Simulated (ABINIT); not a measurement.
The system is Mg2Al.

```
Mg Al
1.0
     0.00000    2.84212    2.84212
     2.84212    0.00000    2.84212
     2.84212    2.84212    0.00000
Mg Al
2 1
Cartesian
  4.2632 4.2632 4.2632
  2.8421 2.8421 2.8421
  0.0000 0.0000 0.0000
```

The cell was built by a generator and needn't be a form met in nature.

```yaml
Program: ABINIT 10.8.3 (patched build)
Task: relaxation of cell and atoms
Functional: PBE
Potentials_or_basis: JTH PAW PBE v2.0
Cutoff: 544 eV
k_mesh: 8 × 8 × 8
Occupations: fermi-dirac, width 0.05 eV
Spin: no spin polarisation
```

At the start: pressure 42.4 GPa; volume 15.31 Å³/atom.

Problem. How do energy, volume and symmetry change on relaxing?

Solution. Over 6 steps the energy falls by 831.4 meV/atom and the volume is 24.52 Å³/atom (+60.2 %); space group F-43m (No. 216, to 0.05 Å).

Step by step:
```
step  energy change (eV)  largest force (eV/Å)  pressure (GPa)  volume (Å³)
   1              0.0000                0.0000           42.40        45.92
   2             -1.2640                0.0000           24.27        52.13
   3             -2.3570                0.0000            5.66        65.12
   4             -2.4837                0.0000            1.41        71.03
   5             -2.4940                0.0000            0.12        73.32
   6             -2.4941                0.0000            0.01        73.55
```

Final structure:
```
CELL_PARAMETERS angstrom
0.00000 3.32543 3.32543
3.32543 0.00000 3.32543
3.32543 3.32543 0.00000
ATOMIC_POSITIONS crystal
Mg 0.75000 0.75000 0.75000
Mg 0.50000 0.50000 0.50000
Al 0.00000 0.00000 0.00000
```

Caveat: the volume moved by over 15 %.

Timing: the PBE cell relaxation behind this (3 atoms in its input) took 2.9 min on one thread of Arm Neoverse V1. The command was `abinit run.abi > log 2>&1`. The host was shared with other jobs, which can slow a run.
